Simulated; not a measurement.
# CH6O2Si: two geometries relaxed, part 2 of 4

Are the two ends of the reaction (reductive elimination) separate minima, and which lies lower? Each is relaxed from a guess. Meant to form: O2–H7; to break: Si1–O2, Si1–H7. The start is a guess near the saddle point, from which both ends are pulled out.

RHF/cc-pVDZ. The steps go on from the part before.

## (5) The output, continued: pulled along the bonds that form and break, towards end B

The log, continued:

```text
mean field -13061.51382163 eV, -480.0017795330 hartree, gradient 2.2e-5 eV, S^2 0.000000; 0 other end points of the search recorded, 0 dependent functions left out
the calculation of the forces begins
reference -13061.51382163 eV, -480.0017795330 hartree; 21, 21 occupied and 69, 69 virtual orbitals, 953 factors
relax step  13: F+E_penalty+E_count = -13061.51382163 eV  Δ(F+E_penalty+E_count) = -3.440e-2 eV  max|allowed force component| = 9.612e-1 eV/Å  E_restraint = 0.03697535 eV  max|allowed force component, restraints' pulls added| = 4.512e-1 eV/Å  Δτ_max = 0.1984 Å  (34 SCF iters, accepted)
  distance O 1 - H 6 = 0.9678 Å
  distance Si 0 - O 1 = 2.8696 Å
  distance Si 0 - H 6 = 2.6840 Å
these checks for a lower state are left out or cut short: starts, cluster_reference, orbital_swaps, neighbouring_geometries, increment
953 factors; integrals over basis functions are off by at most 9.0e-4 eV
mean field -13061.52053814 eV, -480.0020263599 hartree, gradient 2.4e-5 eV, S^2 0.000000; 0 other end points of the search recorded, 0 dependent functions left out
the calculation of the forces begins
reference -13061.52053814 eV, -480.0020263599 hartree; 21, 21 occupied and 69, 69 virtual orbitals, 953 factors
relax step  14: F+E_penalty+E_count = -13061.52053814 eV  Δ(F+E_penalty+E_count) = -6.717e-3 eV  max|allowed force component| = 9.739e-1 eV/Å  E_restraint = 0.03291597 eV  max|allowed force component, restraints' pulls added| = 4.592e-1 eV/Å  Δτ_max = 0.0875 Å  (36 SCF iters, accepted)
  distance O 1 - H 6 = 0.9694 Å
  distance Si 0 - O 1 = 2.8723 Å
  distance Si 0 - H 6 = 2.6821 Å
these checks for a lower state are left out or cut short: starts, cluster_reference, orbital_swaps, neighbouring_geometries, increment
953 factors; integrals over basis functions are off by at most 9.1e-4 eV
mean field -13061.52460445 eV, -480.0021757942 hartree, gradient 2.5e-5 eV, S^2 0.000000; 0 other end points of the search recorded, 0 dependent functions left out
the calculation of the forces begins
reference -13061.52460445 eV, -480.0021757942 hartree; 21, 21 occupied and 69, 69 virtual orbitals, 953 factors
relax step  15: F+E_penalty+E_count = -13061.52460445 eV  Δ(F+E_penalty+E_count) = -4.066e-3 eV  max|allowed force component| = 9.726e-1 eV/Å  E_restraint = 0.02954574 eV  max|allowed force component, restraints' pulls added| = 2.439e-1 eV/Å  Δτ_max = 0.0400 Å  (34 SCF iters, accepted)
  distance O 1 - H 6 = 0.9696 Å
  distance Si 0 - O 1 = 2.8706 Å
  distance Si 0 - H 6 = 2.6757 Å
these checks for a lower state are left out or cut short: starts, cluster_reference, orbital_swaps, neighbouring_geometries, increment
953 factors; integrals over basis functions are off by at most 9.3e-4 eV
mean field -13061.52779566 eV, -480.0022930689 hartree, gradient 2.7e-5 eV, S^2 0.000000; 0 other end points of the search recorded, 0 dependent functions left out
the calculation of the forces begins
reference -13061.52779566 eV, -480.0022930689 hartree; 21, 21 occupied and 69, 69 virtual orbitals, 953 factors
relax step  16: F+E_penalty+E_count = -13061.52779566 eV  Δ(F+E_penalty+E_count) = -3.191e-3 eV  max|allowed force component| = 1.110e0 eV/Å  E_restraint = 0.02542893 eV  max|allowed force component, restraints' pulls added| = 2.181e-1 eV/Å  Δτ_max = 0.1337 Å  (35 SCF iters, accepted)
  distance O 1 - H 6 = 0.9723 Å
  distance Si 0 - O 1 = 2.8684 Å
  distance Si 0 - H 6 = 2.6719 Å
these checks for a lower state are left out or cut short: starts, cluster_reference, orbital_swaps, neighbouring_geometries, increment
953 factors; integrals over basis functions are off by at most 9.4e-4 eV
mean field evaluation 128: about -13061.5317 eV, gradient 1.3e-5 eV
mean field -13061.53170266 eV, -480.0024366485 hartree, gradient 2.4e-5 eV, S^2 0.000000; 0 other end points of the search recorded, 0 dependent functions left out
the calculation of the forces begins
reference -13061.53170266 eV, -480.0024366485 hartree; 21, 21 occupied and 69, 69 virtual orbitals, 953 factors
relax step  17: F+E_penalty+E_count = -13061.53170266 eV  Δ(F+E_penalty+E_count) = -3.907e-3 eV  max|allowed force component| = 1.187e0 eV/Å  E_restraint = 0.02322413 eV  max|allowed force component, restraints' pulls added| = 2.972e-1 eV/Å  Δτ_max = 0.0687 Å  (35 SCF iters, accepted)
  distance O 1 - H 6 = 0.9736 Å
  distance Si 0 - O 1 = 2.8688 Å
  distance Si 0 - H 6 = 2.6699 Å
these checks for a lower state are left out or cut short: starts, cluster_reference, orbital_swaps, neighbouring_geometries, increment
954 factors; integrals over basis functions are off by at most 9.4e-4 eV
mean field -13061.53305268 eV, -480.0024862609 hartree, gradient 3.3e-5 eV, S^2 0.000000; 0 other end points of the search recorded, 0 dependent functions left out
the calculation of the forces begins
reference -13061.53305268 eV, -480.0024862609 hartree; 21, 21 occupied and 69, 69 virtual orbitals, 954 factors
relax step  18: F+E_penalty+E_count = -13061.53305268 eV  Δ(F+E_penalty+E_count) = -1.350e-3 eV  max|allowed force component| = 1.330e0 eV/Å  E_restraint = 0.01923177 eV  max|allowed force component, restraints' pulls added| = 5.151e-1 eV/Å  Δτ_max = 0.1262 Å  (33 SCF iters, accepted)
  distance O 1 - H 6 = 0.9768 Å
  distance Si 0 - O 1 = 2.8710 Å
  distance Si 0 - H 6 = 2.6701 Å
these checks for a lower state are left out or cut short: starts, cluster_reference, orbital_swaps, neighbouring_geometries, increment
954 factors; integrals over basis functions are off by at most 9.2e-4 eV
mean field -13061.54302101 eV, -480.0028525902 hartree, gradient 2.6e-5 eV, S^2 0.000000; 0 other end points of the search recorded, 0 dependent functions left out
the calculation of the forces begins
reference -13061.54302101 eV, -480.0028525902 hartree; 21, 21 occupied and 69, 69 virtual orbitals, 954 factors
relax step  19: F+E_penalty+E_count = -13061.54302101 eV  Δ(F+E_penalty+E_count) = -9.968e-3 eV  max|allowed force component| = 1.179e0 eV/Å  E_restraint = 0.02254370 eV  max|allowed force component, restraints' pulls added| = 3.022e-1 eV/Å  Δτ_max = 0.0347 Å  (34 SCF iters, accepted)
  distance O 1 - H 6 = 0.9734 Å
  distance Si 0 - O 1 = 2.8690 Å
  distance Si 0 - H 6 = 2.6667 Å
these checks for a lower state are left out or cut short: starts, cluster_reference, orbital_swaps, neighbouring_geometries, increment
954 factors; integrals over basis functions are off by at most 9.2e-4 eV
mean field -13061.55131022 eV, -480.0031572130 hartree, gradient 3.0e-5 eV, S^2 0.000000; 0 other end points of the search recorded, 0 dependent functions left out
the calculation of the forces begins
reference -13061.55131022 eV, -480.0031572130 hartree; 21, 21 occupied and 69, 69 virtual orbitals, 954 factors
relax step  20: F+E_penalty+E_count = -13061.55131022 eV  Δ(F+E_penalty+E_count) = -8.289e-3 eV  max|allowed force component| = 9.680e-1 eV/Å  E_restraint = 0.02681601 eV  max|allowed force component, restraints' pulls added| = 7.456e-2 eV/Å  Δτ_max = 0.0789 Å  (34 SCF iters, accepted)
  distance O 1 - H 6 = 0.9700 Å
  distance Si 0 - O 1 = 2.8697 Å
  distance Si 0 - H 6 = 2.6692 Å
954 factors; integrals over basis functions are off by at most 9.2e-4 eV
mean field evaluation 160: about -13060.5619 eV, gradient 2.4e1 eV
mean field -13061.55131022 eV, -480.0031572130 hartree, gradient 2.5e-5 eV, S^2 0.000000; 1 other end points of the search recorded, 0 dependent functions left out
the calculation of the forces begins
reference -13061.55131022 eV, -480.0031572130 hartree; 21, 21 occupied and 69, 69 virtual orbitals, 954 factors
Total energy: -13061.55131022 eV, -480.0031572130 hartree
Atom 0 at    -0.168636     0.324108    -1.139877 Å, force    -0.041701     0.112342     0.073671 eV/Å
Atom 1 at     0.907353     0.024434     1.503512 Å, force     0.030075    -0.968023    -0.902791 eV/Å
Atom 2 at     0.146884    -0.219352     2.656349 Å, force    -0.059822    -0.016273    -0.048377 eV/Å
Atom 3 at    -0.823217    -0.664334     2.414117 Å, force    -0.008575     0.007522     0.034851 eV/Å
Atom 4 at     0.670437    -0.877030     3.354790 Å, force     0.023457    -0.009484     0.000883 eV/Å
Atom 5 at    -0.026928     0.737194     3.145727 Å, force     0.016863     0.001475    -0.012954 eV/Å
Atom 6 at     0.988188    -0.794415     0.989761 Å, force    -0.001423     0.906502     0.868763 eV/Å
Atom 7 at    -1.487089     0.790716    -0.501197 Å, force     0.009029    -0.010617    -0.001551 eV/Å
Atom 8 at    -0.324558    -1.328499    -0.818323 Å, force     0.043387    -0.074557    -0.000439 eV/Å
Atom 9 at    -1.102033    -1.652823    -0.386459 Å, force    -0.011291     0.051113    -0.012055 eV/Å
Dipole moment:    -0.407323    -0.285747     0.369752 e Å
```

It took 32 s on 1 thread of Intel Xeon Platinum 8488C (Sapphire Rapids), shared host; peak memory 0.18 GiB.

Step by step:

```
step  energy from step 1 (eV)  largest force component (eV/Å)
   1                   0.0000                          7.0639
   2                   1.6979                          9.7061
   3                   2.5469                          9.3591
   4                   1.0035                          7.2311
   5                  -0.7602                          4.1943
   6                  -1.6749                          4.3293
   7                  -2.3537                          2.3373
   8                  -2.7231                          2.5749
   9                  -3.1818                          2.3313
  10                  -3.3789                          1.5231
  11                  -3.4742                          1.2858
  12                  -3.5082                          1.2874
  13                  -3.5426                          0.9612
  14                  -3.5493                          0.9739
  15                  -3.5534                          0.9726
  16                  -3.5566                          1.1100
  17                  -3.5605                          1.1873
  18                  -3.5619                          1.3300
  19                  -3.5718                          1.1789
  20                  -3.5801                          0.9680
```

Step 1 is the start. Energies and forces in the table leave out the springs, which the log lists apart; the run stops on the force with the springs' pull added.

After: Bond lengths: O2–C3 1.402 Å, C3–H4 1.094 Å, C3–H5 1.093 Å, C3–H6 1.088 Å, O2–H7 0.970 Å, Si1–H8 1.538 Å, Si1–O9 1.691 Å, O9–H10 0.947 Å. Angles: O2–C3–H4 111.7°, O2–C3–H5 111.7°, O2–C3–H6 107.7°, H4–C3–H5 108.7°, H4–C3–H6 108.4°, H5–C3–H6 108.5°, C3–O2–H7 109.5°, H8–Si1–O9 98.0°, Si1–O9–H10 119.8°.

Pairs that crossed the distance rule for bonds on the way: came closer O2–H7; moved apart Si1–O2, Si1–H7.

## (6) Relaxing end B

It starts where the restrained run ended.

The input, input.yaml:

```yaml
crystal:
  periodic: [false, false, false]
  atoms:
    - { symbol: Si, position_ang: [-0.168636, 0.324108, -1.139877] }
    - { symbol: O, position_ang: [0.907353, 0.024434, 1.503512] }
    - { symbol: C, position_ang: [0.146884, -0.219352, 2.656349] }
    - { symbol: H, position_ang: [-0.823217, -0.664334, 2.414117] }
    - { symbol: H, position_ang: [0.670437, -0.87703, 3.35479] }
    - { symbol: H, position_ang: [-0.026928, 0.737194, 3.145727] }
    - { symbol: H, position_ang: [0.988188, -0.794415, 0.989761] }
    - { symbol: H, position_ang: [-1.487089, 0.790716, -0.501197] }
    - { symbol: O, position_ang: [-0.324558, -1.328499, -0.818323] }
    - { symbol: H, position_ang: [-1.102033, -1.652823, -0.386459] }
basis:
  gaussian: { orbitals: cc-pVDZ }
hamiltonian:
  xc: hf
relax:
  f_tol: 0.03
  max_steps: 50
output:
  orbitals: {}
```

The run is started by

```sh
$ dft run input.yaml --threads 1 --pin off --max-ram 2048MiB --backend cpu --events-out ev --progress --plain --runs-dir out
```

Standard output, shortened:

```text
Warning: RAYON_NUM_THREADS=1 ignored (pool sized by the plan → 1); use --threads N
[...]
Functional definition: HF
[...]
955 factors; integrals over basis functions are off by at most 3.4e-4 eV
[...]
mean field -13061.55133337 eV, -480.0031580637 hartree, gradient 2.8e-5 eV, S^2 0.000000; 0 other end points of the search recorded, 0 dependent functions left out
[...]
reference -13061.55133337 eV, -480.0031580637 hartree; 21, 21 occupied and 69, 69 virtual orbitals, 955 factors
[...]
relax step  16: F+E_penalty+E_count = -13061.73696700 eV  Δ(F+E_penalty+E_count) = +5.017e-3 eV  max|allowed force component| = 3.676e-1 eV/Å  Δτ_max = 0.1243 Å  (33 SCF iters, rejected (line search))
[...]
955 factors; integrals over basis functions are off by at most 3.9e-4 eV
mean field -13061.74667695 eV, -480.0103368080 hartree, gradient 2.5e-5 eV, S^2 0.000000; 0 other end points of the search recorded, 0 dependent functions left out
[...]
reference -13061.74667695 eV, -480.0103368080 hartree; 21, 21 occupied and 69, 69 virtual orbitals, 955 factors
```

(Continued in part 3 of 4.)
